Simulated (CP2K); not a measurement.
**CH4BNSn (SMILES [BH2][SnH2][C]#N) at AM1**

What is the energy difference between two shapes of CH4BNSn at AM1? 

The calculation is run with CP2K 2026.2.

2 further runs of the same task are left out: 1 that didn't finish, 1 set aside as unsound or not needed.

## Step 1: The molecule

The species is CH4BNSn (8 atoms), meant as a singlet with charge 0. As SMILES, `[BH2][SnH2][C]#N`. Geometry: a GFN2-xTB relaxation, a rough one for these elements and not checked as a minimum.

Bond lengths: B1–Sn2 2.188 Å, Sn2–C3 2.103 Å, C3–N4 1.143 Å, B1–H5 1.162 Å, B1–H6 1.162 Å, Sn2–H7 1.671 Å, Sn2–H8 1.672 Å. Angles: B1–Sn2–C3 110.5°, Sn2–C3–N4 178.3°, B1–Sn2–H7 119.8°, B1–Sn2–H8 117.5°, C3–Sn2–H7 101.4°, C3–Sn2–H8 100.7°, Sn2–B1–H5 120.7°, Sn2–B1–H6 119.7°, H7–Sn2–H8 104.2°, H5–B1–H6 119.5°.

## Step 2: Energy and forces at AM1

molecule.xyz

```xyz
8

B     -1.028320     1.345260    -0.284640
Sn    -0.205030    -0.674290    -0.108220
C      1.788250    -0.600850     0.558610
N      2.870340    -0.526710     0.920210
H     -1.412340     1.742270    -1.306830
H     -1.069800     2.034960     0.650190
H     -0.064220    -1.634110    -1.468650
H     -0.878880    -1.686540     1.039330
```

job.inp

```
&GLOBAL
    PROJECT job
    RUN_TYPE ENERGY_FORCE
    PRINT_LEVEL MEDIUM
&END GLOBAL
&FORCE_EVAL
    METHOD QS
    &DFT
        CHARGE 0
        MULTIPLICITY 1
        &QS
            METHOD AM1
            EPS_DEFAULT 1.0E-10
            &SE
                &COULOMB
                    CUTOFF [angstrom] 50
                    RC_RANGE [angstrom] 0
                &END COULOMB
                &EXCHANGE
                    CUTOFF [angstrom] 50
                    RC_RANGE [angstrom] 0
                &END EXCHANGE
            &END SE
        &END QS
        &POISSON
            PERIODIC NONE
            POISSON_SOLVER ANALYTIC
        &END POISSON
        &SCF
            SCF_GUESS ATOMIC
            EPS_SCF 1.0E-07
            MAX_SCF 30
            &OT ON
                MINIMIZER DIIS
                PRECONDITIONER FULL_ALL
            &END OT
            &OUTER_SCF
                EPS_SCF 1.0E-07
                MAX_SCF 8
            &END OUTER_SCF
        &END SCF
        &PRINT
            &MOMENTS
                PERIODIC F
                REFERENCE COM
                MAX_MOMENT 1
            &END MOMENTS
            &MO_CUBES
                NLUMO 1
                NHOMO -1
                WRITE_CUBE F
            &END MO_CUBES
            &HIRSHFELD OFF
            &END HIRSHFELD
        &END PRINT
    &END DFT
    &SUBSYS
        &CELL
            ABC [angstrom] 20.3 19.7 18.5
            PERIODIC NONE
        &END CELL
        &TOPOLOGY
            COORD_FILE_NAME molecule.xyz
            COORD_FILE_FORMAT XYZ
            &CENTER_COORDINATES
            &END CENTER_COORDINATES
        &END TOPOLOGY
    &END SUBSYS
    &PRINT
        &FORCES ON
        &END FORCES
    &END PRINT
&END FORCE_EVAL
```

On the command line:

```bash
$ OMP_NUM_THREADS=1 cp2k.psmp -i job.inp -o job.out
```

Standard output:

```text
CP2K| version string:                                       CP2K version 2026.2
[...]
 GLOBAL| Method name                                                        CP2K
[...]
 GLOBAL| Run type                                                   ENERGY_FORCE
[...]
                             - Atoms:                                          8
[...]
                             - Spherical basis functions:                     20
[...]
 Number of electrons:                                                         20
[...]
     1 OT DIIS     0.15E+00    0.0     0.41889116       -15.9368860587 -1.59E+01
[...]
     7 OT DIIS     0.15E+00    0.0     0.00000006       -19.8321859709 -2.94E-12
  *** SCF run converged in     7 steps ***
  Core-core repulsion energy [eV]:                            859.97704494383618
  Core Hamiltonian energy [eV]:                              -814.63381506364726
  Two-electron integral energy [eV]:                        -1170.00891009850102
  Electronic energy [eV]:                                   -1399.63827011289777
  Total energy [eV]:                                         -539.66122516906159
  Atomic reference energy [eV]:                               543.57872065452409
  Heat of formation [kcal/mol]:                                90.33959918134551
[...]
 SE_DIPOLE| Moment [Debye]          4.07809991      -1.27067433       1.28609572
 SE_DIPOLE| Derivative [a.u.]       0.00000000       0.00000000       0.00000000
 *** WARNING in qs_scf_post_se.F:140 :: Printing of MO cube files not ***
 *** implemented for Semi-Empirical method.                           ***
 ENERGY| Total FORCE_EVAL ( QS ) energy [hartree]            -19.832185970910842
 FORCES| Atomic forces [hartree/bohr]
 FORCES|   Atom     x               y               z               |f|
 FORCES|      1  1.71538482E-02 -3.51905341E-02  3.66856491E-03   3.93203073E-02
 FORCES|      2  6.15091002E-03 -1.73259911E-03  3.00335109E-03   7.06085771E-03
 FORCES|      3 -7.30530392E-02  1.45267300E-03 -2.47102628E-02   7.71327031E-02
 FORCES|      4  5.74494380E-02  2.07436966E-03  1.92494500E-02   6.06241063E-02
 FORCES|      5 -7.32020580E-03  4.21203498E-03 -1.91477106E-02   2.09275291E-02
 FORCES|      6 -2.81138022E-04  1.02208262E-02  1.75975858E-02   2.03523795E-02
 FORCES|      7 -1.82823237E-03  9.53207545E-03  7.09330633E-03   1.20215594E-02
 FORCES|      8  1.72841908E-03  9.43115394E-03 -6.75428467E-03   1.17283613E-02
 FORCES| Sum    -1.38777878E-17  1.38777878E-17 -1.11022302E-16
 FORCES| Total atomic force                                       1.12743681E-16
[...]
```

It took 0.82 s on 1 thread of Arm Neoverse N1, shared host; peak memory 0.14 GiB.

## Step 3: The distorted shape, same level

molecule.xyz

```xyz
8

B     -1.016135     1.429434    -0.256948
Sn    -0.258422    -0.694891    -0.074949
C      1.784411    -0.553142     0.617305
N      2.906223    -0.621021     0.925060
H     -1.361278     1.718210    -1.322249
H     -1.080746     2.054297     0.612409
H      0.004241    -1.674455    -1.518572
H     -0.887579    -1.652613     1.180972
```

mol.inp

```
&GLOBAL
   PROJECT_NAME mol
   RUN_TYPE ENERGY_FORCE
   PRINT_LEVEL MEDIUM
&END GLOBAL

&FORCE_EVAL
   METHOD Quickstep
   &DFT
      # Quickstep
      &QS
         METHOD AM1
         EPS_DEFAULT 1.0E-10
         &SE
            &COULOMB
               CUTOFF [angstrom] 50
               RC_RANGE [angstrom] 0
            &END COULOMB
            &EXCHANGE
               CUTOFF [angstrom] 50
               RC_RANGE [angstrom] 0
            &END EXCHANGE
         &END SE
      &END QS
      &POISSON
         PERIODIC NONE
         POISSON_SOLVER ANALYTIC
      &END POISSON
      &SCF
         SCF_GUESS ATOMIC
         EPS_SCF 1.0E-07
         MAX_SCF 30
         &OT
            MINIMIZER DIIS
            PRECONDITIONER FULL_ALL
         &END OT
         &OUTER_SCF
            EPS_SCF 1.0E-07
            MAX_SCF 8
         &END OUTER_SCF
      &END SCF
      &PRINT
         &MOMENTS
            PERIODIC F
            REFERENCE COM
            MAX_MOMENT 1
         &END MOMENTS
         &MO_CUBES
            NLUMO 1
            NHOMO -1
            WRITE_CUBE F
         &END MO_CUBES
         &HIRSHFELD OFF
         &END HIRSHFELD
      &END PRINT
   &END DFT
   # atoms, cell and kinds
   &SUBSYS
      &CELL
         ABC 20.3 19.7 18.7
         PERIODIC NONE
      &END CELL
      &TOPOLOGY
         COORD_FILE_NAME molecule.xyz
         COORD_FILE_FORMAT XYZ
         &CENTER_COORDINATES
         &END CENTER_COORDINATES
      &END TOPOLOGY
   &END SUBSYS
   &PRINT
      &FORCES ON
      &END FORCES
   &END PRINT
&END FORCE_EVAL
```

On the command line:

```bash
$ OMP_NUM_THREADS=1 cp2k.psmp mol.inp > mol.out
```

Standard output:

```text
CP2K| version string:                                       CP2K version 2026.2
[...]
 GLOBAL| Method name                                                        CP2K
[...]
 GLOBAL| Run type                                                   ENERGY_FORCE
[...]
                             - Atoms:                                          8
[...]
                             - Spherical basis functions:                     20
[...]
 Number of electrons:                                                         20
[...]
     1 OT DIIS     0.15E+00    0.0     0.41471999       -15.9698985958 -1.60E+01
[...]
     7 OT DIIS     0.15E+00    0.0     0.00000007       -19.8124839328 -2.49E-12
  *** SCF run converged in     7 steps ***
  Core-core repulsion energy [eV]:                            849.29935386379736
  Core Hamiltonian energy [eV]:                              -815.61268728449636
  Two-electron integral energy [eV]:                        -1145.62354405414931
  Electronic energy [eV]:                                   -1388.42445931157113
  Total energy [eV]:                                         -539.12510544777365
  Atomic reference energy [eV]:                               543.57872065452409
  Heat of formation [kcal/mol]:                               102.70281463726577
[...]
 SE_DIPOLE| Moment [Debye]          4.68778911      -1.66666374       1.42913587
 SE_DIPOLE| Derivative [a.u.]       0.00000000       0.00000000       0.00000000
 *** WARNING in qs_scf_post_se.F:140 :: Printing of MO cube files not ***
 *** implemented for Semi-Empirical method.                           ***
 ENERGY| Total FORCE_EVAL ( QS ) energy [hartree]            -19.812483932818488
 FORCES| Atomic forces [hartree/bohr]
 FORCES|   Atom     x               y               z               |f|
 FORCES|      1  1.87541200E-02 -8.94828021E-02 -5.03163159E-02   1.04358136E-01
 FORCES|      2  2.24425942E-02  3.96219379E-03  1.15095559E-03   2.28187141E-02
 FORCES|      3 -2.42046807E-02 -5.72428287E-03 -1.21398998E-02   2.76769065E-02
 FORCES|      4 -3.61080970E-03  3.52890646E-03  1.00125355E-03   5.14719692E-03
 FORCES|      5 -6.74278542E-03  7.73576506E-03 -2.27436674E-02   2.49515856E-02
 FORCES|      6 -3.35504452E-03  5.24791493E-02  7.36225564E-02   9.04742960E-02
 FORCES|      7 -6.74713416E-03  1.75505515E-02  2.38939669E-02   3.04050544E-02
 FORCES|      8  3.46374038E-03  9.95051888E-03 -1.44688492E-02   1.78985452E-02
 FORCES| Sum     9.85322934E-16 -8.32667268E-17 -5.55111512E-17
 FORCES| Total atomic force                                       9.90391903E-16
[...]
```

It took 0.82 s on 1 thread of Arm Neoverse N1, shared host; peak memory 0.14 GiB.

## Step 4: Outcome

Level: AM1.

| quantity | value |
| --- | --- |
| first shape: total energy | -19.83219 Eh |
| first shape: dipole moment | 4.46 D |
| first shape: heat of formation at this unrelaxed shape | 90.3 kcal/mol |
| first shape: largest force on an atom | 3.966 eV/Å |
| distorted shape: total energy | -19.81248 Eh |
| distorted shape: dipole moment | 5.18 D |
| distorted shape: heat of formation at this unrelaxed shape | 102.7 kcal/mol |
| distorted shape: largest force on an atom | 5.366 eV/Å |
| energy change with the atoms displaced | 0.536 eV |

With the atoms displaced the energy rises by 0.54 eV (12.4 kcal/mol). The first shape isn't relaxed at this level, so the change isn't measured from a minimum. The largest force (first shape) is 3.97 eV/Å: the shape isn't a stationary point for this species at this level.
